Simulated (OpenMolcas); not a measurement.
# Ni⁴⁺ among point charges: CASSCF and CASPT2 levels and susceptibility

Aim: the splitting of the states of Ni⁴⁺ in the field of 6 point charges, its lowest levels with spin-orbit coupling and its magnetic susceptibility.

The numbers are computed with OpenMolcas 26.06 (state-averaged CASSCF and CASPT2, spin-orbit coupling by RASSI with atomic mean-field integrals), except any that are marked as measured or tabulated.

### 1 The atom as given

```
Species                           : Ni⁴⁺ (nickel, Z = 28, 24 electrons)
Basis                             : ANO-RCC-VTZP [6s5p3d2f1g], 59 functions
Scalar Hamiltonian                : DKH2, point nucleus
Inactive shells                   : 1s 2s 2p 3s 3p
Active space                      : 6 electrons in 5 orbitals (3d)
Some configurations of this space : 3d6
Orbitals                          : optimised for each spin and parity, averaged over all roots
```

Outer shells as boxes (Hund's rule):

3d6
```
3d [↑↓][↑ ][↑ ][↑ ][↑ ]
```

The ion sits among 6 point charges of -2 e arranged as a trigonal antiprism (D3d), 2 Å from the ion, with a polar angle of 58.6° against the regular 54.74°.

Each step is its own input file, run in one work folder so that later steps find the files of earlier ones. Labels, J, g values, rates, χT and fits are worked out afterwards by a script from the matrices that RASSI stores. The input lists half of the charges; inversion (Group=XYZ) makes the rest.

### 2 GATEWAY and SEWARD: basis and integrals

a.inp reads:

```
&GATEWAY
Coord
1

Ni 0.0 0.0 0.0
Basis=ANO-RCC-VTZP
Group=XYZ
NoMove
AngMom=0.0 0.0 0.0
AMFI
XField
3 Angstrom 0
0.000000 1.706503 1.042999 -2.000000
1.477875 -0.853252 1.042999 -2.000000
1.477875 0.853252 -1.042999 -2.000000
&SEWARD
```

The run is started by

```console
> OMP_NUM_THREADS=1 MOLCAS_MEM=1689 MOLCAS_PROJECT=a pymolcas a.inp > a.log
```

The log of the run:

```text
Basis set label: NI.ANO-RCC...6S5P3D2F1G.

      Electronic valence basis set:
      ------------------
      Associated Effective Charge  28.000000 au
      Associated Actual Charge     28.000000 au
      Nuclear Model: Point charge

      Shell  nPrim  nBasis  Cartesian Spherical Contaminant
         s      21       6        X
         p      15       5        X
         d      10       3                 X
         f       6       2                 X
         g       4       1                 X
                  Relativistic Douglas-Kroll-Hess integrals:
                    - DKH order of Hamiltonian: 2
                    - DKH order of Properties : 0
                  Atomic mean-field integrals
```

### 3 CASSCF: quintets of even parity, 5 roots

a.inp reads:

```
&RASSCF
FileOrb=start.orb
Symmetry=1
Spin=5
nActEl=6 0 0
Inactive=3 6
Ras2=5 0
CIRoot=5 5 1
SDav=5
CIMx=300
Iter=120 100
PrWF=0.3
OrbListing=Nothing
MaxOrb=0
>>> COPY $Project.JobIph JOB001
```

The run is started by

```console
> OMP_NUM_THREADS=1 MOLCAS_MEM=1689 MOLCAS_PROJECT=a pymolcas a.inp > a.log
```

start.orb holds the contracted functions of the basis, ordered by shell, or the orbitals of the step before.

The log of the run, shortened:

```text
[...]
      Number of active orbitals                  5
[...]
      Spin quantum number                      2.0
[...]
      Active orbitals                            5   0
[...]
      Number of CSFs                             5
      Number of root(s) required                 5
[...]
      Convergence after  8 iterations
[...]
      Natural orbitals and occupation numbers for root  1
      sym 1:   1.000000   1.000000   2.000000   1.000000   1.000000
      Natural orbitals and occupation numbers for root  2
      sym 1:   2.000000   1.000000   1.000000   1.000000   1.000000
      Natural orbitals and occupation numbers for root  3
      sym 1:   1.000000   1.000000   2.000000   1.000000   1.000000
::    RASSCF root number  1 Total energy:  -1527.77154766
::    RASSCF root number  2 Total energy:  -1527.76646762
::    RASSCF root number  3 Total energy:  -1527.76646760
::    RASSCF root number  4 Total energy:  -1527.75711571
::    RASSCF root number  5 Total energy:  -1527.75711571
```

### 4 Reference wave functions, triplets of even parity, 45 roots

a.inp reads:

```
&RASSCF
FileOrb=start.orb
Symmetry=1
Spin=3
nActEl=6 0 0
Inactive=3 6
Ras2=5 0
CIRoot=45 45 1
SDav=45
CIMx=300
Iter=120 100
PrWF=0.3
OrbListing=Nothing
MaxOrb=0
>>> COPY $Project.JobIph JOB002
```

The log of the run, shortened:

```text
[...]
      Number of active orbitals                  5
[...]
      Spin quantum number                      1.0
[...]
      Active orbitals                            5   0
[...]
      Number of CSFs                            45
      Number of root(s) required                45
[...]
      Convergence after  7 iterations
[...]
      Natural orbitals and occupation numbers for root  1
      sym 1:   1.615114   1.382811   0.911286   0.721625   1.369163
      Natural orbitals and occupation numbers for root  2
      sym 1:   1.613585   1.409482   0.725175   0.907737   1.344021
      Natural orbitals and occupation numbers for root  3
      sym 1:   1.651069   1.411470   0.762994   0.762995   1.411471
::    RASSCF root number  1 Total energy:  -1527.63670888
::    RASSCF root number  2 Total energy:  -1527.63670888
::    RASSCF root number  3 Total energy:  -1527.63634624
[...]
::    RASSCF root number 27 Total energy:  -1527.59287861
::    RASSCF root number 28 Total energy:  -1527.59287861
::    RASSCF root number 29 Total energy:  -1527.59235323
::    RASSCF root number 30 Total energy:  -1527.59177736
```

### 5 CASSCF: singlets of even parity, 50 roots

a.inp reads:

```
&RASSCF
FileOrb=start.orb
Symmetry=1
Spin=1
nActEl=6 0 0
Inactive=3 6
Ras2=5 0
CIRoot=50 50 1
SDav=50
CIMx=300
Iter=120 100
PrWF=0.3
OrbListing=Nothing
MaxOrb=0
>>> COPY $Project.JobIph JOB003
```

The log of the run, shortened:

```text
[...]
      Number of active orbitals                  5
[...]
      Spin quantum number                      0.0
[...]
      Active orbitals                            5   0
[...]
      Number of CSFs                            50
      Number of root(s) required                50
[...]
      Convergence after  7 iterations
[...]
      Natural orbitals and occupation numbers for root  1
      sym 1:   1.587563   1.910228   1.587563   0.457323   0.457323
      Natural orbitals and occupation numbers for root  2
      sym 1:   1.295109   1.963483   1.295109   0.723150   0.723149
      Natural orbitals and occupation numbers for root  3
      sym 1:   1.770770   1.183212   1.702520   0.473762   0.869736
::    RASSCF root number  1 Total energy:  -1527.57605838
::    RASSCF root number  2 Total energy:  -1527.57477239
::    RASSCF root number  3 Total energy:  -1527.57044498
[...]
::    RASSCF root number 27 Total energy:  -1527.49765094
::    RASSCF root number 28 Total energy:  -1527.49765094
::    RASSCF root number 29 Total energy:  -1527.46845415
::    RASSCF root number 30 Total energy:  -1527.46821714
```

### 6 RASSI: spin-orbit coupling between the states

a.inp reads:

```
&RASSI
NrOfJobIphs=3 5 45 50
1 2 3 4 5
1 2 3 4 5 6 7 8 9 10 11 12 13 14 15 16 17 18 19 20 21 22 23 24 25 26 27
28 29 30 31 32 33 34 35 36 37 38 39 40 41 42 43 44 45
1 2 3 4 5 6 7 8 9 10 11 12 13 14 15 16 17 18 19 20 21 22 23 24 25 26 27
28 29 30 31 32 33 34 35 36 37 38 39 40 41 42 43 44 45 46 47 48 49 50
IphNames
JOB001
JOB002
JOB003
EJob
SpinOrbit
DIPRint=1.0
SOCoupling=1000.0
Subsets=2
Property=9
'ANGMOM' 1 'ANGMOM' 2 'ANGMOM' 3 'MLTPL  1' 1 'MLTPL  1' 2 'MLTPL  1' 3
'AMFI' 1 'AMFI' 2 'AMFI' 3
SOProperty=3
'ANGMOM' 1 'ANGMOM' 2 'ANGMOM' 3
```

The log of the run:

```text
SPIN-FREE ENERGIES:
  (Shifted by EMIN (a.u.) =      -1527.7715476570)

 SF State       Relative EMIN(au)   Rel lowest level(eV)    D:o, cm**(-1)      L_eff

     1             0.0000000000        0.0000000000              0.0000         2.0
     2             0.0050800346        0.1382347823           1114.9387         2.0
     3             0.0050800533        0.1382352930           1114.9428         2.0
     4             0.0144319431        0.3927131783           3167.4454         2.0
     5             0.0144319469        0.3927132813           3167.4462         2.0
     6             0.1348387744        3.6691499707          29593.6903         4.9
     7             0.1348387757        3.6691500061          29593.6906         4.9
     8             0.1352014188        3.6790180270          29673.2815         4.8
     9             0.1368834159        3.7247874998          30042.4372         5.0
    10             0.1368834170        3.7247875310          30042.4375         5.0
    11             0.1377468121        3.7482817095          30231.9308         5.0
    12             0.1413378560        3.8459989911          31020.0738         4.8
    13             0.1413378560        3.8459989911          31020.0738         4.8
    14             0.1432605130        3.8983171535          31442.0483         4.9
    15             0.1432605206        3.8983173609          31442.0500         4.9
    16             0.1436320758        3.9084278932          31523.5969         4.9
    17             0.1534533944        4.1756795860          33679.1272         2.4
    18             0.1538858501        4.1874473055          33774.0402         2.0
    19             0.1538858526        4.1874473741          33774.0408         2.0
    20             0.1601907322        4.3590118866          35157.8019         3.2
    21             0.1601907334        4.3590119191          35157.8022         3.2
    22             0.1606452442        4.3713797895          35257.5558         3.2
    23             0.1620221685        4.4088478069          35559.7557         2.8
    24             0.1623407889        4.4175179099          35629.6848         2.9
    25             0.1623407906        4.4175179560          35629.6852         2.9
    26             0.1631728334        4.4401589935          35812.2975         2.9
    27             0.1710493851        4.6544908839          37541.0007         3.9
    28             0.1716742843        4.6714952595          37678.1503         4.0
    29             0.1716742853        4.6714952845          37678.1505         4.0
    30             0.1760696194        4.7910984199          38642.8148         4.0
    31             0.1760696218        4.7910984843          38642.8153         4.0
    32             0.1786690441        4.8618323698          39213.3226         3.9
    33             0.1786690467        4.8618324404          39213.3232         3.9
    34             0.1791944298        4.8761288414          39328.6314         3.9
    35             0.1797702970        4.8917989866          39455.0197         4.0
    51             0.1954892767        5.3195342142          42904.9369         5.7
    52             0.1967752666        5.3545277840          43187.1791         5.9
    53             0.2011026753        5.4722825735          44136.9355         5.7
    54             0.2011026820        5.4722827539          44136.9370         5.7
    55             0.2024198234        5.5081239985          44426.0161         5.7
Eigenvalues of complex Hamiltonian:
   -----------------------------------
  (Shifted by EMIN (a.u.) =      -1527.7715476570)

 SO State       Relative EMIN(au)   Rel lowest level(eV)    D:o, cm**(-1)     J-value

     1            -0.0021695661        0.0000000000              0.0000         3.8
     2            -0.0019452818        0.0061030867             49.2247         3.6
     3            -0.0019452774        0.0061032070             49.2257         3.6
     4            -0.0011847112        0.0267992687            216.1507         3.0
     5            -0.0011847112        0.0267992690            216.1507         3.0
     6             0.0031292343        0.1441877060           1162.9523         2.5
     7             0.0031803952        0.1455798634           1174.1808         2.5
     8             0.0045299466        0.1823030277           1470.3731         2.4
     9             0.0045299537        0.1823032231           1470.3747         2.4
    10             0.0047433478        0.1881099710           1517.2092         2.3
    11             0.0047433486        0.1881099927           1517.2094         2.3
    12             0.0050157012        0.1955210852           1576.9839         2.6
    13             0.0057584725        0.2157329211           1740.0034         1.8
    14             0.0057584788        0.2157330927           1740.0047         1.8
    15             0.0063079042        0.2306837194           1860.5897         1.7
    16             0.0124865827        0.3988141278           3216.6529         1.7
    17             0.0124865829        0.3988141316           3216.6529         1.7
    18             0.0133313465        0.4218013218           3402.0571         2.1
    19             0.0136158386        0.4295427461           3464.4959         1.9
    20             0.0147530624        0.4604881807           3714.0877         2.0
    21             0.0147530653        0.4604882600           3714.0883         2.0
    22             0.0160709662        0.4963501699           4003.3341         1.9
    23             0.0160709688        0.4963502420           4003.3347         1.9
    24             0.0173350431        0.5307474559           4280.7669         1.3
    25             0.0173574439        0.5313570125           4285.6833         1.3
    26             0.1329195982        3.6759634277          29648.6445         4.4
    27             0.1329195999        3.6759634761          29648.6449         4.4
    28             0.1330847300        3.6804568941          29684.8868         4.7
    29             0.1331773644        3.6829776056          29705.2177         4.1
    30             0.1331773659        3.6829776450          29705.2180         4.1
    31             0.1347614655        3.7260831903          30052.8877         4.3
    32             0.1350318375        3.7334403889          30112.2275         3.4
    33             0.1352242010        3.7386748651          30154.4464         4.0
    34             0.1352242022        3.7386748981          30154.4467         4.0
    35             0.1355002245        3.7461858466          30215.0265         3.4
    36             0.1356632247        3.7506213082          30250.8010         2.9
    37             0.1362647524        3.7669897122          30382.8210         4.0
    38             0.1362647538        3.7669897493          30382.8213         4.0
    39             0.1372809742        3.7946425149          30605.8559         3.3
    40             0.1372809759        3.7946425620          30605.8563         3.3
    41             0.1374645143        3.7996368973          30646.1383         3.6
Weights of the five most important spin-orbit-free states for each spin-orbit state.

 SO State  Total energy (au)           Spin-free states, spin, and weights
 -------------------------------------------------------------------------------------------------------
    1        -0.002170       1 2.0  0.8059    2 2.0  0.0922    3 2.0  0.0922    4 2.0  0.0039    5 2.0  0.0039
    2        -0.001945       1 2.0  0.8117    2 2.0  0.1503    3 2.0  0.0273    4 2.0  0.0071    5 2.0  0.0016
    3        -0.001945       1 2.0  0.8117    3 2.0  0.1503    2 2.0  0.0273    5 2.0  0.0071    4 2.0  0.0016
    4        -0.001185       1 2.0  0.8432    3 2.0  0.0723    2 2.0  0.0713    5 2.0  0.0076    4 2.0  0.0039
    5        -0.001185       1 2.0  0.8432    2 2.0  0.0723    3 2.0  0.0713    4 2.0  0.0076    5 2.0  0.0039
    6         0.003129       2 2.0  0.4576    3 2.0  0.4576    5 2.0  0.0414    4 2.0  0.0414   19 1.0  0.0004
    7         0.003180       2 2.0  0.4554    3 2.0  0.4554    5 2.0  0.0408    4 2.0  0.0408    1 2.0  0.0056
    8         0.004530       2 2.0  0.5619    3 2.0  0.2826    1 2.0  0.0913    4 2.0  0.0425    5 2.0  0.0200
    9         0.004530       3 2.0  0.5618    2 2.0  0.2827    1 2.0  0.0913    5 2.0  0.0425    4 2.0  0.0200
   10         0.004743       3 2.0  0.4872    2 2.0  0.3818    1 2.0  0.0643    5 2.0  0.0439    4 2.0  0.0211
   11         0.004743       2 2.0  0.4872    3 2.0  0.3818    1 2.0  0.0643    4 2.0  0.0439    5 2.0  0.0211
   12         0.005016       3 2.0  0.4953    2 2.0  0.4953    4 2.0  0.0042    5 2.0  0.0042   21 1.0  0.0002
```

These steps took 36 s in all on 1 thread of Arm Neoverse N1, shared host.

Spin-free states, with their symmetry labels:

| state | degeneracy | E (cm-1) | free-ion L (%) |
| --- | --- | --- | --- |
| 5A1 | 1 | 0 | D (100) |
| 5E | 2 | 1115 | D (100) |
| 5E | 2 | 3167 | D (100) |
| 3E | 2 | 29594 | H (95) |
| 3A2 | 1 | 29673 | H (90) |
| 3E | 2 | 30042 | H (97) |
| 3A1 | 1 | 30232 | H (97) |
| 3E | 2 | 31020 | H (91) |
| 3E | 2 | 31442 | H (95) |
| 3A2 | 1 | 31524 | H (92) |
| 3A2 | 1 | 33679 | P (61) |
| 3E | 2 | 33774 | P (75) |
| 3E | 2 | 35158 | F (93) |
| 3A1 | 1 | 35258 | F (87) |
| 3A2 | 1 | 35560 | F (64) |
| 3E | 2 | 35630 | F (71) |
| 3A2 | 1 | 35812 | F (94) |
| 3A1 | 1 | 37541 | G (88) |
| 3E | 2 | 37678 | G (96) |
| 3E | 2 | 38643 | G (97) |
| 3E | 2 | 39213 | G (93) |
| 3A2 | 1 | 39329 | G (89) |
| 3A1 | 1 | 39455 | G (98) |
| 1A1 | 1 | 42905 | I (83) |

With spin-orbit coupling:

```json
{"E (cm-1)": "0.0", "Degeneracy": "1", "Label": "A1", "2S+1": "5", "g": ""}
{"E (cm-1)": "49.2", "Degeneracy": "2", "Label": "E", "2S+1": "5", "g": "0.00 0.00 3.83"}
{"E (cm-1)": "216.2", "Degeneracy": "2", "Label": "E", "2S+1": "5", "g": "0.00 0.00 7.63"}
{"E (cm-1)": "1163", "Degeneracy": "1", "Label": "A2", "2S+1": "5", "g": ""}
{"E (cm-1)": "1174", "Degeneracy": "1", "Label": "A1", "2S+1": "5", "g": ""}
{"E (cm-1)": "1470", "Degeneracy": "2", "Label": "E", "2S+1": "5", "g": "0.00 0.00 1.07"}
{"E (cm-1)": "1517", "Degeneracy": "2", "Label": "E", "2S+1": "5", "g": "0.00 0.00 1.59"}
{"E (cm-1)": "1577", "Degeneracy": "1", "Label": "A2", "2S+1": "5", "g": ""}
{"E (cm-1)": "1740", "Degeneracy": "2", "Label": "E", "2S+1": "5", "g": "0.00 0.00 4.20"}
{"E (cm-1)": "1861", "Degeneracy": "1", "Label": "A1", "2S+1": "5", "g": ""}
{"E (cm-1)": "3217", "Degeneracy": "2", "Label": "E", "2S+1": "5", "g": "0.00 0.00 8.65"}
{"E (cm-1)": "3402", "Degeneracy": "1", "Label": "A2", "2S+1": "5", "g": ""}
{"E (cm-1)": "3464", "Degeneracy": "1", "Label": "A1", "2S+1": "5", "g": ""}
{"E (cm-1)": "3714", "Degeneracy": "2", "Label": "E", "2S+1": "5", "g": "0.00 0.00 3.00"}
{"E (cm-1)": "4003", "Degeneracy": "2", "Label": "E", "2S+1": "5", "g": "0.00 0.00 0.57"}
{"E (cm-1)": "4281", "Degeneracy": "1", "Label": "A2", "2S+1": "5", "g": ""}
{"E (cm-1)": "4286", "Degeneracy": "1", "Label": "A1", "2S+1": "5", "g": ""}
{"E (cm-1)": "29649", "Degeneracy": "2", "Label": "E", "2S+1": "3", "g": "0.00 0.00 0.01"}
{"E (cm-1)": "29685", "Degeneracy": "1", "Label": "A1", "2S+1": "3", "g": ""}
{"E (cm-1)": "29705", "Degeneracy": "2", "Label": "E", "2S+1": "3", "g": "0.00 0.00 3.81"}
{"E (cm-1)": "30053", "Degeneracy": "1", "Label": "A2", "2S+1": "3", "g": ""}
{"E (cm-1)": "30112", "Degeneracy": "1", "Label": "A2", "2S+1": "3", "g": ""}
{"E (cm-1)": "30154", "Degeneracy": "2", "Label": "E", "2S+1": "3", "g": "0.00 0.00 3.06"}
{"E (cm-1)": "30215", "Degeneracy": "1", "Label": "A1", "2S+1": "3", "g": ""}
```

The table of states holds 24 of 67 computed; the rest, higher up, is left out. Principal g values are given for doublets only; a zero marks a field direction without first-order Zeeman splitting.

Powder χT (cm³ K/mol): 0.28 at 2 K, 0.70 at 5 K, 1.39 at 10 K, 2.60 at 20 K, 3.95 at 50 K, 4.39 at 100 K, 4.53 at 150 K, 4.59 at 200 K, 4.62 at 250 K, 4.65 at 300 K.

Orbitals of the lowest block (energies include the constant potential of the surroundings):

| shell | space | energy (hartree) | mean occupation | ⟨r²⟩ (bohr²) |
| --- | --- | --- | --- | --- |
| 1s | inactive | -307.9562 | 2.000 | 0.00389 |
| 2s | inactive | -37.8533 | 2.000 | 0.0700 |
| 2p | inactive | -32.3126 | 6.000 | 0.0566 |
| 3s | inactive | -4.1116 | 2.000 | 0.614 |
| 3p | inactive | -2.3815 | 6.000 | 0.676 |
| 3d | RAS2 |  | 6.000 | 0.863 |

(Part 1 of 2 ends here.)
